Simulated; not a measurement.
# HfCd: one candidate structure, part 2 of 3

Aim: relax HfCd from this start, zinc blende type (F-43m, No. 216), and see where it ends.

DFT PBE, scalar-relativistic, plane waves, PAW. Earlier steps stand in the parts before.

**4. The relaxation**

input.yaml

```yaml
crystal:
  lattice:
    - [0.0, 3.2020914345, 3.2020914345]
    - [3.2020914345, 0.0, 3.2020914345]
    - [3.2020914345, 3.2020914345, 0.0]
  atoms:
    - { symbol: Hf, position: [0.0, 0.0, 0.0] }
    - { symbol: Cd, position: [0.25, 0.25, 0.25] }
basis:
  ecutwfc: 420
kpoints:
  mp_grid: { grid: [16, 16, 16] }
hamiltonian:
  xc: pbe
scf:
  occupations: { method: gaussian, width: 0.1 }
output:
  forces: true
  stress: true
  eigenvalues: true
  write_density: true
  write_potential: true
  elf: true
  volumetric_format: npy
relax:
  adjacent_minimum: "off"
  f_tol: 0.01
  max_steps: 80
  cell: { stress_tol: 0.05 }
```

Launch:

```
$ dft run input.yaml --threads 1 --pin off --max-ram 2560MiB --backend cpu --events-out ev --progress --plain --runs-dir out
```

What it wrote:

```text
Warning: RAYON_NUM_THREADS=1 ignored (pool sized by the plan → 1); use --threads N
Engine: dft, aarch64-unknown-linux-gnu
Pseudopotentials: kind: paw
Pseudopotential: Hf, paw, valence charge 26, recommended cutoff 420 eV (normal), Hf.paw
Pseudopotential: Cd, paw, valence charge 20, recommended cutoff 420 eV (normal), Cd.paw
Functional definition: PBE
  parameter kappa = 0.804
  parameter beta = 0.06672455060314922
  exchange = pbe_x(kappa = kappa, mu = beta*pi^2/3)
  correlation = pbe_c(beta = beta)
Crystal: 2 atoms, lattice volume = 65.665 Å³
Basis set: ecut = 420 eV, 1243 PW (Γ), exchange–correlation on 64×64×64 points (8 copies of the dense FFT grid, shifted against one another)
Bands: 28, of which v1, the nominal top of the filled ones, is band 23 counted from 1 (22 counted from 0)
Symmetry: 24 space group operations
Space group: F-43m (ITA 216), of the structure as read, at distance tolerance 4.0e-5 Å
k-points: 145 of 4096 (time reversal used)
Non-local potential: Hf, projectors of the file, l = 0: 3, l = 1: 2, l = 2: 2, l = 3: 3
Non-local potential: Cd, projectors of the file, l = 0: 3, l = 1: 2, l = 2: 2, l = 3: 1
PAW form: soft (Blöchl's): semilocal exchange-correlation on the pseudo side does not see the compensation charge
PAW one-centre angular grid: Hf, 590 points (default); XC on 64 Gauss nodes
PAW one-centre angular grid: Cd, 590 points (default); XC on 64 Gauss nodes
Initial density: superposition of atomic densities (neutral atoms: chi_scale 0, normalization atom), corrected by the library's trained network
Initial wavefunctions: pseudopotential atomic-orbital guess
Functional: x = pbe(κ = 0.804, μ = 0.2195149727645171), c = pbe(β = 0.06672455060314922)
SCF iter   1: F=—  HF=-23972.713198 eV  |F-HF|=—  |Δ(HF+E_count)|=         —  Δρ=2.95e-3  dr2=1.18e-2  ethr=1.77e-3  ⟨swp⟩=5.4  Hψ=14490  notcnv=0
preconditioner: auto → LDOS  [metal: Δε(μ)=0.002 eV  Ē_g=11.519 eV  σ=0.100 eV  W_gap=0.01  n_scr=14 (ndim 8)  ℏωp=25.1 eV  f_vac=0.064  D(μ)=3.96/eV (n_scr^D=50)  β→1.0]
SCF iter   2: F=—  HF=-23972.710865 eV  |F-HF|=—  |Δ(HF+E_count)|=   2.33e-3  Δρ=1.44e-3  dr2=2.80e-3  ethr=2.56e-5  ⟨swp⟩=2.0  Hψ=6035  notcnv=0  defer=1
SCF iter   3: F=—  HF=-23972.710726 eV  |F-HF|=—  |Δ(HF+E_count)|=   1.39e-4  Δρ=1.55e-3  dr2=1.22e-3  ethr=6.08e-6  ⟨swp⟩=2.0  Hψ=7259  notcnv=0  defer=1
SCF iter   4: F=—  HF=-23972.710370 eV  |F-HF|=—  |Δ(HF+E_count)|=   3.56e-4  Δρ=3.98e-4  dr2=1.54e-4  ethr=2.64e-6  ⟨swp⟩=2.0  Hψ=7384  notcnv=0  defer=1
SCF iter   5: F=—  HF=-23972.710358 eV  |F-HF|=—  |Δ(HF+E_count)|=   1.26e-5  Δρ=1.57e-4  dr2=3.41e-5  ethr=3.35e-7  ⟨swp⟩=2.0  Hψ=5189  notcnv=0  defer=1
SCF iter   6: F=—  HF=-23972.710354 eV  |F-HF|=—  |Δ(HF+E_count)|=   3.47e-6  Δρ=8.81e-5  dr2=3.39e-6  ethr=7.42e-8  ⟨swp⟩=2.0  Hψ=6845  notcnv=0  defer=1
SCF iter   7: F=—  HF=-23972.710350 eV  |F-HF|=—  |Δ(HF+E_count)|=   4.54e-6  Δρ=3.98e-5  dr2=8.64e-7  ethr=7.38e-9  ⟨swp⟩=2.0  Hψ=6812  notcnv=0  defer=1
SCF iter   8: F=-23972.710350 eV  HF=-23972.710350 eV  |F-HF|=4.13e-8  |Δ(HF+E_count)|=   5.81e-7  Δρ=9.61e-6  dr2=2.68e-8  ethr=2.17e-10  ⟨swp⟩=7.0  Hψ=26678  notcnv=0
SCF 1 converged in 8 iterations: F = -23972.710350 eV  dr2 = 2.68e-8
relax step   1: F+E_penalty+E_count = -23972.71035027 eV  Δ(F+E_penalty+E_count) = +0.000e0 eV  max|allowed force component| = 3.331e-16 eV/Å  Δτ_max = 0.0000 Å  P = +0.239 GPa  Ω = 65.665 Å³  (8 SCF iters, dr2 threshold 1.00e-7 eV, accepted)
Crystal: 2 atoms, lattice volume = 66.217 Å³
Basis set: ecut = 420 eV, 1291 PW (Γ), exchange–correlation on 64×64×64 points (8 copies of the dense FFT grid, shifted against one another)
Initial density: handed on by an earlier stage of this run
Initial wavefunctions: those handed on with the density
iter 1 solved again at ethr=7.83e-7 eV; its pass at ethr=3.10e-3 eV (dr2=3.60e-4 eV) is discarded
SCF iter   1: F=—  HF=-23972.710591 eV  |F-HF|=—  |Δ(HF+E_count)|=         —  Δρ=6.80e-4  dr2=4.86e-4  ethr=7.83e-7  ⟨swp⟩=2.0  Hψ=18108  notcnv=0
preconditioner: auto → LDOS  [metal: Δε(μ)=0.011 eV  Ē_g=11.477 eV  σ=0.100 eV  W_gap=0.06  n_scr=14 (ndim 8)  ℏωp=25.0 eV  f_vac=0.090  D(μ)=3.94/eV (n_scr^D=50)  β→1.0]
SCF iter   2: F=—  HF=-23972.710561 eV  |F-HF|=—  |Δ(HF+E_count)|=   3.00e-5  Δρ=8.76e-4  dr2=3.63e-4  ethr=7.83e-7  ⟨swp⟩=2.0  Hψ=7429  notcnv=0
SCF iter   3: F=—  HF=-23972.710458 eV  |F-HF|=—  |Δ(HF+E_count)|=   1.02e-4  Δρ=1.71e-4  dr2=3.23e-5  ethr=7.83e-7  ⟨swp⟩=2.0  Hψ=6950  notcnv=0
SCF iter   4: F=—  HF=-23972.710454 eV  |F-HF|=—  |Δ(HF+E_count)|=   4.35e-6  Δρ=6.66e-5  dr2=5.87e-6  ethr=7.02e-8  ⟨swp⟩=2.0  Hψ=4527  notcnv=0
SCF iter   5: F=—  HF=-23972.710453 eV  |F-HF|=—  |Δ(HF+E_count)|=   7.39e-7  Δρ=3.20e-5  dr2=3.27e-7  ethr=1.28e-8  ⟨swp⟩=2.0  Hψ=6880  notcnv=0
SCF iter   6: F=-23972.710453 eV  HF=-23972.710453 eV  |F-HF|=6.67e-8  |Δ(HF+E_count)|=   6.40e-7  Δρ=1.45e-5  dr2=8.43e-8  ethr=3.11e-10  ⟨swp⟩=8.9  Hψ=31505  notcnv=0
SCF 2 converged in 6 iterations: F = -23972.710453 eV  dr2 = 8.43e-8
relax step   2: F+E_penalty+E_count = -23972.71045260 eV  Δ(F+E_penalty+E_count) = -1.023e-4 eV  max|allowed force component| = 1.874e-16 eV/Å  Δτ_max = 0.0000 Å  P = -0.109 GPa  Ω = 66.217 Å³  energy of the carried Pulay correction = -1.166e-4 eV  (6 SCF iters, dr2 threshold 1.43e-7 eV, accepted)
Crystal: 2 atoms, lattice volume = 66.043 Å³
iter 1 solved again at ethr=7.17e-8 eV; its pass at ethr=3.10e-3 eV (dr2=3.30e-5 eV) is discarded
SCF iter   1: F=—  HF=-23972.710560 eV  |F-HF|=—  |Δ(HF+E_count)|=         —  Δρ=2.11e-4  dr2=4.60e-5  ethr=7.17e-8  ⟨swp⟩=2.0  Hψ=18060  notcnv=0
preconditioner: auto → LDOS  [metal: Δε(μ)=0.011 eV  Ē_g=11.472 eV  σ=0.100 eV  W_gap=0.06  n_scr=14 (ndim 8)  ℏωp=25.0 eV  f_vac=0.090  D(μ)=3.93/eV (n_scr^D=50)  β→1.0]
SCF iter   2: F=—  HF=-23972.710568 eV  |F-HF|=—  |Δ(HF+E_count)|=   7.93e-6  Δρ=2.72e-4  dr2=3.48e-5  ethr=7.17e-8  ⟨swp⟩=2.0  Hψ=7429  notcnv=0
SCF iter   3: F=—  HF=-23972.710556 eV  |F-HF|=—  |Δ(HF+E_count)|=   1.14e-5  Δρ=5.21e-5  dr2=2.84e-6  ethr=7.17e-8  ⟨swp⟩=2.0  Hψ=6952  notcnv=0
SCF iter   4: F=—  HF=-23972.710550 eV  |F-HF|=—  |Δ(HF+E_count)|=   6.27e-6  Δρ=2.00e-5  dr2=5.40e-7  ethr=6.18e-9  ⟨swp⟩=2.0  Hψ=4526  notcnv=0
SCF iter   5: F=—  HF=-23972.710550 eV  |F-HF|=—  |Δ(HF+E_count)|=   6.08e-8  Δρ=1.10e-5  dr2=3.91e-8  ethr=1.17e-9  ⟨swp⟩=2.0  Hψ=6879  notcnv=0
SCF iter   6: F=-23972.710550 eV  HF=-23972.710550 eV  |F-HF|=6.46e-9  |Δ(HF+E_count)|=   7.35e-8  Δρ=4.98e-6  dr2=1.09e-8  ethr=6.51e-11  ⟨swp⟩=7.3  Hψ=24264  notcnv=0
SCF 3 converged in 6 iterations: F = -23972.710550 eV  dr2 = 1.09e-8
  Residual-converged pass: ⟨swp⟩=1.0  Hψ=4641  notcnv=0  max |occ|·‖R‖ = 7.1e-9 eV (tolerance 1.0e-8 eV)  dr2=1.09e-8  dr2_onsite=2.82e-9  max |Δocc| = 1.4e-10
relax step   3: F+E_penalty+E_count = -23972.71054995 eV  Δ(F+E_penalty+E_count) = -9.735e-5 eV  max|allowed force component| = 1.503e-16 eV/Å  Δτ_max = 0.0000 Å  P = -0.001 GPa  Ω = 66.043 Å³  energy of the carried Pulay correction = -7.993e-5 eV  (6 SCF iters, dr2 threshold 2.99e-8 eV, accepted)
Initial wavefunctions: pseudopotential atomic-orbital guess (no wavefunctions were taken with the density)
iter 1 solved again at ethr=4.45e-8 eV; its pass at ethr=3.10e-3 eV (dr2=2.05e-5 eV) is discarded
SCF iter   1: F=—  HF=-23972.710623 eV  |F-HF|=—  |Δ(HF+E_count)|=         —  Δρ=1.14e-5  dr2=2.18e-8  ethr=4.45e-8  ⟨swp⟩=3.0  Hψ=24726  notcnv=0
preconditioner: auto → LDOS  [metal: Δε(μ)=0.011 eV  Ē_g=11.475 eV  σ=0.100 eV  W_gap=0.06  n_scr=14 (ndim 8)  ℏωp=25.0 eV  f_vac=0.090  D(μ)=3.93/eV (n_scr^D=50)  β→1.0]
SCF iter   2: F=—  HF=-23972.710628 eV  |F-HF|=—  |Δ(HF+E_count)|=   5.23e-6  Δρ=5.99e-6  dr2=1.89e-8  ethr=4.73e-11  ⟨swp⟩=2.1  Hψ=7491  notcnv=0
SCF iter   3: F=—  HF=-23972.710628 eV  |F-HF|=—  |Δ(HF+E_count)|=   1.41e-8  Δρ=2.43e-6  dr2=2.87e-9  ethr=4.12e-11  ⟨swp⟩=2.0  Hψ=7424  notcnv=0
SCF iter   4: F=—  HF=-23972.710628 eV  |F-HF|=—  |Δ(HF+E_count)|=  6.48e-10  Δρ=1.03e-6  dr2=1.08e-9  ethr=6.25e-12  ⟨swp⟩=2.0  Hψ=6830  notcnv=0
SCF iter   5: F=—  HF=-23972.710628 eV  |F-HF|=—  |Δ(HF+E_count)|=  4.37e-11  Δρ=1.01e-6  dr2=4.96e-10  ethr=2.36e-12  ⟨swp⟩=2.0  Hψ=7289  notcnv=0
SCF iter   6: F=—  HF=-23972.710628 eV  |F-HF|=—  |Δ(HF+E_count)|=  1.78e-10  Δρ=2.18e-7  dr2=3.96e-11  ethr=1.08e-12  ⟨swp⟩=2.0  Hψ=6875  notcnv=0
SCF iter   7: F=-23972.710628 eV  HF=-23972.710628 eV  |F-HF|=0.00e0  |Δ(HF+E_count)|=  3.64e-12  Δρ=4.82e-8  dr2=1.92e-12  ethr=1.00e-12  ⟨swp⟩=5.0  Hψ=16097  notcnv=0
SCF 4 converged in 7 iterations: F = -23972.710628 eV  dr2 = 1.92e-12
relax step   4: F+E_penalty+E_count = -23972.71062830 eV  Δ(F+E_penalty+E_count) = -7.834e-5 eV  max|allowed force component| = 1.978e-16 eV/Å  Δτ_max = 0.0000 Å  P = -0.002 GPa  Ω = 66.043 Å³  stress off target by 1.86e-3 GPa  SCF on the basis re-selected at this cell (its energy is not comparable with the rows above)  (7 SCF iters)
basis re-selected at this cell: Δ(F+E_penalty+E_count) = -7.834e-5 eV, ΔP = -0.000 GPa vs the last step (what re-selecting the basis moved, of the pressure what is left beyond the Pulay correction that the steps carried, after the strain that the cell walked since its last selection, with what the two solves' SCF thresholds leave and, on support functions, any second-order correction that the steps lacked; it is no measure of the basis error at this ecutwfc). This SCF's stress stands 1.86e-3 GPa from its target on what of the cell is left free (relax.cell.stress_tol is 5.00e-2 GPa) and its largest allowed force component is 1.98e-16 eV/Å (relax.f_tol is 1.00e-2 eV/Å): within both
SCF converged after 7 iterations
Free energy (F): -23972.710628 eV
Harris-Foulkes:  -23972.710628 eV  (|F-HF|=0.00e0)
Internal energy: -23972.690963 eV  (E = F + TS)
E sigma→0 (E₀):  -23972.700796 eV
Entropy (-TS):   -0.019665 eV (-9.832 meV/atom)
Fermi energy:    10.309535 eV
--- Per-component energies (eV) ---
  E_band       = -718.707436
  E_kinetic    = 924.674538
  E_local      = -10625.827329  (includes V_loc(G=0)·N_el)
  E_nonlocal   = -1215.668127
  E_hartree    = 4895.898375
  E_xc         = -474.887265
  E_vxc        = -485.224729  (∫ρ·V_xc dr)
  E_paw        = -11005.445408  (= ΣΔE_a)
  E_vpaw       = 891.541477  (= ΣTr[D̂ρ^β])
  E_aug_tail   = 0.000012  (compensation charges beyond the density's cutoff)
  E_ewald      = -6471.435759
  E_smearing   = -0.019665  (= −TS)
  E_closure    = 0.000000  (closes the sum)
  Σ components = -23972.710628   (vs F -23972.710628, Δ=0.00e0)
--- Forces (eV/Å), atoms counted from 1 ---
  atom   1  Hf    -0.00000000    -0.00000000    -0.00000000
  atom   2  Cd     0.00000000     0.00000000     0.00000000
  max |Σ_I F_I| component: 2.89e-16 eV/Å
--- Stress (GPa, compression-positive) ---
       -0.001857      -0.000000      -0.000000
       -0.000000      -0.001857      -0.000000
       -0.000000      -0.000000      -0.001857
  P = ⅓ Tr σ = -0.0019 GPa (-0.019 kbar)
--- Band table (eV; the first three rows and the last of 145) ---
  k-point 0: bands = ["-92.6869", "-53.7127", "-53.7127", "-53.7127", "-52.8824", "-21.4892", "-21.4892", "-21.4892", "-2.8543", "-2.8543", "-2.8543", "-2.8443", "-2.8443", "-2.8443", "-2.8436", "1.4122", "1.4122", "1.4122", "1.4655", "1.4655", "3.9664", "10.0258", "10.0258", "10.0258", "11.8366", "11.8366", "16.4000", "18.0379"]
  k-point 1: bands = ["-92.6869", "-53.7128", "-53.7127", "-53.7127", "-52.8823", "-21.4896", "-21.4892", "-21.4892", "-2.8544", "-2.8543", "-2.8543", "-2.8444", "-2.8444", "-2.8443", "-2.8437", "1.4094", "1.4102", "1.4102", "1.4685", "1.4685", "4.0151", "9.9659", "10.0450", "10.0450", "11.8207", "11.8207", "16.4841", "17.4082"]
  k-point 2: bands = ["-92.6869", "-53.7131", "-53.7127", "-53.7127", "-52.8820", "-21.4909", "-21.4894", "-21.4894", "-2.8546", "-2.8543", "-2.8543", "-2.8449", "-2.8449", "-2.8443", "-2.8438", "1.4015", "1.4059", "1.4059", "1.4755", "1.4755", "4.1594", "9.8006", "10.0980", "10.0980", "11.7827", "11.7827", "16.2437", "16.8166"]
  k-point 144: bands = ["-92.6869", "-53.7159", "-53.7128", "-53.7128", "-52.8787", "-21.4978", "-21.4956", "-21.4921", "-2.8560", "-2.8557", "-2.8540", "-2.8494", "-2.8482", "-2.8477", "-2.8441", "1.3489", "1.3606", "1.3873", "1.5035", "1.5288", "6.8754", "8.9512", "9.1800", "10.5015", "11.6723", "11.9556", "12.1722", "12.9558"]
--- Relaxed structure (3 steps of the walk, 3 accepted, 1 SCFs on fresh bases) ---
  F+E_penalty+E_count = -23972.71062830 eV   max|allowed force component| = 1.978e-16 eV/Å   (the final SCF, on the basis selected at the relaxed cell)
  cell:  # Å, volume = 66.0430 Å³
    - [5.401094354869324e-33, 3.2082306947759496, 3.2082306947759496]
    - [3.2082306947759496, 6.776844803751134e-33, 3.2082306947759496]
    - [3.2082306947759496, 3.2082306947759496, 4.432973668619163e-33]
  atoms:
    - { symbol: Hf, position: [-2.345694036773521e-33, 2.0449640320589668e-33, 2.4058400377164316e-33] }
    - { symbol: Cd, position: [0.24999999999999997, 0.24999999999999997, 0.24999999999999997] }
```

It took 2.1 min on 1 thread of Arm Neoverse V1, shared host; peak memory 0.55 GiB.

Step by step:

```csv
step,energy from step 1 (eV/cell),largest force component (eV/Å),pressure (GPa),volume (Å³)
1,0.0000,0.0000,0.24,65.66
2,-0.0001,0.0000,-0.11,66.22
3,-0.0002,0.0000,0.00,66.04
4,-0.0003,0.0000,0.00,66.04
```

Step 1 is the start. Step 4 repeats the geometry before it on a plane-wave basis chosen anew for that cell, so its energy need not be comparable with the rows above.

Lengths and angles in the start's conventional setting:

|  | before | after | change |
| --- | --- | --- | --- |
| a (Å) | 6.404 | 6.416 | +0.2 % |
| b (Å) | 6.404 | 6.416 | +0.2 % |
| c (Å) | 6.404 | 6.416 | +0.2 % |
| volume (Å³/atom) | 32.83 | 33.02 | +0.6 % |
| shortest distance (Å) | 2.773 | 2.778 | +0.2 % |
| space group (0.01 Å) | F-43m | F-43m | same |

The run keeps the 24 symmetry operations of the start, so it could not have lowered the symmetry.

The maps below are laid out on this run's own conventional cell (a, b, c = 6.416, 6.416, 6.416 Å).

Density in a lattice plane of the grid's cell (edges 6.42 and 6.42 Å, at 0.000 of the third edge), which holds Hf.

Ten even steps from '0' (0.02 e/Å³) to '9' (35.56 e/Å³):
```
641000000000000000000014
110000000000000000000001
000000000000000000000000
000000000000000000000000
000000000000000000000000
000000000000000000000000
000000000000000000000000
000000000001110000000000
000000000014641000000000
000000000037973000000000
000000000014641000000000
000000000001110000000000
000000000000000000000000
000000000000000000000000
000000000000000000000000
000000000000000000000000
000000000000000000000000
110000000000000000000001
641000000000000000000014
973000000000000000000037
```
Columns run along the first of these edges and rows up along the second, over one cell in 24 and 20 even steps from the bottom left corner. Atoms in the plane (fractional): Hf at (0.00, 0.00), Hf at (0.50, 0.50).

ELF in the same plane.

Values, 12 rows by 12 columns:
```
0.80 0.63 0.15 0.24 0.24 0.15 0.11 0.15 0.24 0.24 0.15 0.63
0.19 0.15 0.27 0.40 0.34 0.24 0.16 0.24 0.34 0.40 0.27 0.15
0.13 0.24 0.40 0.41 0.40 0.24 0.13 0.24 0.40 0.41 0.40 0.24
0.16 0.24 0.34 0.40 0.27 0.15 0.19 0.15 0.27 0.40 0.34 0.24
0.11 0.15 0.24 0.24 0.15 0.63 0.80 0.63 0.15 0.24 0.24 0.15
0.09 0.11 0.16 0.13 0.19 0.80 0.77 0.80 0.19 0.13 0.16 0.11
0.11 0.15 0.24 0.24 0.15 0.63 0.80 0.63 0.15 0.24 0.24 0.15
0.16 0.24 0.34 0.40 0.27 0.15 0.19 0.15 0.27 0.40 0.34 0.24
0.13 0.24 0.40 0.41 0.40 0.24 0.13 0.24 0.40 0.41 0.40 0.24
0.19 0.15 0.27 0.40 0.34 0.24 0.16 0.24 0.34 0.40 0.27 0.15
0.80 0.63 0.15 0.24 0.24 0.15 0.11 0.15 0.24 0.24 0.15 0.63
0.77 0.80 0.19 0.13 0.16 0.11 0.09 0.11 0.16 0.13 0.19 0.80
```
Columns run along the first of these edges and rows up along the second, over one cell in 12 and 12 even steps from the bottom left corner. Atoms in the plane (fractional): Hf at (0.00, 0.00), Hf at (0.50, 0.50).

Both are smooth fields of the valence electrons: close to the nuclei they are not physical.

**5. Changed: occupations.method cold, occupations.width 0.005, chi_scale 0.3**

input.yaml

```yaml
crystal:
  lattice:
    - [0.0, 3.2082306948, 3.2082306948]
    - [3.2082306948, 0.0, 3.2082306948]
    - [3.2082306948, 3.2082306948, 0.0]
  atoms:
    - { symbol: Hf, position: [0.0, 0.0, 0.0] }
    - { symbol: Cd, position: [0.25, 0.25, 0.25] }
basis:
  ecutwfc: 420
kpoints:
  mp_grid: { grid: [16, 16, 16] }
hamiltonian:
  xc: pbe
scf:
  occupations: { method: cold, width: 0.005 }
  initial_density: { chi_scale: 0.3 }
output:
  forces: true
  eigenvalues: true
  stress: true
```

Launch:

```
$ dft run input.yaml --threads 1 --pin off --max-ram 2560MiB --backend cpu --events-out ev --progress --plain --runs-dir out
```

What it wrote, cut to the lines that bear on the results:

```text
Warning: RAYON_NUM_THREADS=1 ignored (pool sized by the plan → 1); use --threads N
[...]
Pseudopotentials: kind: paw
Pseudopotential: Hf, paw, valence charge 26, recommended cutoff 420 eV (normal), Hf.paw
Pseudopotential: Cd, paw, valence charge 20, recommended cutoff 420 eV (normal), Cd.paw
Functional definition: PBE
[...]
Crystal: 2 atoms, lattice volume = 66.043 Å³
[...]
E sigma→0 (E₀):  -23972.700917 eV
Entropy (-TS):   -0.000032 eV (-0.016 meV/atom)
Fermi energy:    10.314368 eV
[...]
--- Forces (eV/Å), atoms counted from 1 ---
  atom   1  Hf     0.00000000     0.00000000    -0.00000000
  atom   2  Cd    -0.00000000     0.00000000     0.00000000
[...]
--- Stress (GPa, compression-positive) ---
       -0.026730       0.000000      -0.000000
        0.000000      -0.026730      -0.000000
       -0.000000      -0.000000      -0.026730
  P = ⅓ Tr σ = -0.0267 GPa (-0.267 kbar)
--- Band table (eV; the first three rows and the last of 145) ---
[...]
```

Run time: 36 s. Hardware: 1 thread of Arm Neoverse V1, shared host; peak memory 0.5 GiB.

| run | ending | energy change | pressure (GPa) | gap (eV) | force (eV/Å) | cycles | time |
| --- | --- | --- | --- | --- | --- | --- | --- |
| step 4 | converged | 0 | 0.0 | 0.00 | 0.00 | - | 2.1 min |
| variant | converged | -0.1 meV/atom (σ→0) | 0.0 | 0.00 | 0.00 | 11 | 36 s |

Changing the smearing and start hardly moves the energy: -0.1 meV/atom.

**6. Stability test: the unmoved cell on a coarse mesh**

input.yaml

```yaml
crystal:
  lattice:
    - [0.0, 3.2082306948, 3.2082306948]
    - [6.4164613896, 3.2082306948, -3.2082306948]
    - [-6.4164613896, 3.2082306948, -3.2082306948]
  atoms:
    - { symbol: Hf, position: [0.0, 0.0, 1.0] }
    - { symbol: Hf, position: [0.5, 0.5, 0.0] }
    - { symbol: Hf, position: [0.5, 1.0, 0.5] }
    - { symbol: Hf, position: [0.0, 0.5, 0.5] }
    - { symbol: Cd, position: [0.5, 0.125, 0.875] }
    - { symbol: Cd, position: [0.0, 0.625, 0.875] }
    - { symbol: Cd, position: [0.0, 0.125, 0.375] }
    - { symbol: Cd, position: [0.5, 0.625, 0.375] }
basis:
  ecutwfc: 420
kpoints:
  mp_grid: { grid: [6, 4, 4] }
hamiltonian:
  xc: pbe
scf:
  occupations: { method: gaussian, width: 0.1 }
output:
  forces: true
  stress: true
  eigenvalues: true
```

Launch:

```
$ dft run input.yaml --threads 1 --pin off --max-ram 2560MiB --backend cpu --events-out ev --progress --plain --runs-dir out
```

What it wrote, cut to the lines that bear on the results:

```text
Warning: RAYON_NUM_THREADS=1 ignored (pool sized by the plan → 1); use --threads N
[...]
Pseudopotentials: kind: paw
Pseudopotential: Hf, paw, valence charge 26, recommended cutoff 420 eV (normal), Hf.paw
Pseudopotential: Cd, paw, valence charge 20, recommended cutoff 420 eV (normal), Cd.paw
Functional definition: PBE
[...]
Crystal: 8 atoms, lattice volume = 264.172 Å³
[...]
  atom   5  Cd     0.00264278    -0.00000000    -0.00000000
  atom   6  Cd     0.00264278     0.00000000    -0.00000000
  atom   7  Cd     0.00264278    -0.00000000    -0.00000000
  atom   8  Cd     0.00264278    -0.00000000    -0.00000000
[...]
--- Stress (GPa, compression-positive) ---
        0.011278      -0.000000       0.000000
       -0.000000      -0.013354       0.027708
        0.000000       0.027708      -0.013354
  P = ⅓ Tr σ = -0.0051 GPa (-0.051 kbar)
--- Band table (eV; the first three rows and the last of 28) ---
[...]
```

Run time: 80 s. Hardware: 1 thread of Arm Neoverse V1, shared host; peak memory 0.83 GiB.

The cell is 4 times the relaxed one, so that distortions of longer period can show.

(Continued in part 3 of 3.)
